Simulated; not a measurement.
# C2H5BSi: geometry optimisation

Program: an electronic-structure code. Level of theory: RKS r2SCAN0-D4/def2-SVP. These are calculated values, not measurements.

## Step 1: Where the work starts

SMILES `B1C=C[SiH2]1`, 9 atoms, charge 0, spin multiplicity 1.

Atoms are counted from 1 here; the program's logs count them from 0.

Bond lengths: B1–C2 1.525 Å, B1–Si4 2.007 Å, B1–H5 1.215 Å, C2–C3 1.384 Å, C2–H6 1.104 Å, C3–Si4 1.901 Å, C3–H7 1.109 Å, Si4–H8 1.508 Å, Si4–H9 1.503 Å. Angles: C2–B1–Si4 90.1°, C2–B1–H5 128.0°, Si4–B1–H5 137.2°, B1–C2–C3 93.6°, B1–C2–H6 135.9°, C3–C2–H6 126.5°, C2–C3–Si4 99.2°, C2–C3–H7 125.0°, Si4–C3–H7 135.6°, B1–Si4–C3 65.7°, B1–Si4–H8 126.9°, B1–Si4–H9 118.3°, C3–Si4–H8 118.8°, C3–Si4–H9 110.7°, H8–Si4–H9 108.9°.

Geometry (Å):

```mol
C2H5BSi
  3D, bonds by distance, orders not assigned

  9  9  0  0  0  0  0  0  0  0999 V2000
   -0.7253    0.8594   -0.4989 B   0  0
    0.7031    1.0609   -0.0039 C   0  0
    0.9676   -0.2960    0.0537 C   0  0
   -0.7892   -0.9323    0.4036 Si  0  0
   -1.2801    1.4100   -1.4291 H   0  0
    1.4493    1.8739   -0.0433 H   0  0
    1.9526   -0.7613   -0.1550 H   0  0
   -1.2248   -2.2394   -0.2096 H   0  0
   -1.0533   -0.9751    1.8826 H   0  0
  1  2  8  0
  1  4  8  0
  1  5  8  0
  2  3  8  0
  2  6  8  0
  3  4  8  0
  3  7  8  0
  4  8  8  0
  4  9  8  0
M  END
```

## Step 2: Relaxation

Input file input.yaml:

```yaml
crystal:
  periodic: [false, false, false]
  atoms:
    - { symbol: B, position_ang: [-0.725275, 0.85941, -0.498892] }
    - { symbol: C, position_ang: [0.703118, 1.060874, -0.003904] }
    - { symbol: C, position_ang: [0.967586, -0.295983, 0.053667] }
    - { symbol: Si, position_ang: [-0.789211, -0.932339, 0.40356] }
    - { symbol: H, position_ang: [-1.280119, 1.409992, -1.429143] }
    - { symbol: H, position_ang: [1.449278, 1.873892, -0.043342] }
    - { symbol: H, position_ang: [1.952631, -0.761325, -0.154975] }
    - { symbol: H, position_ang: [-1.22477, -2.239383, -0.209565] }
    - { symbol: H, position_ang: [-1.053258, -0.975139, 1.882603] }
basis:
  gaussian: { orbitals: def2-SVP }
hamiltonian:
  xc: { name: r2SCAN0 }
  dispersion: d4
output:
  forces: true
relax:
  f_tol: 0.003
  max_steps: 120
```

Launch:

```bash
> dft run input.yaml --threads 1 --pin off --max-ram 2560MiB --backend cpu --events-out ev --progress --plain --runs-dir out
```

What time and memory should one allow on 1 thread of Arm Neoverse V1, shared host?

About 49 s, with a peak of 0.18 GiB.
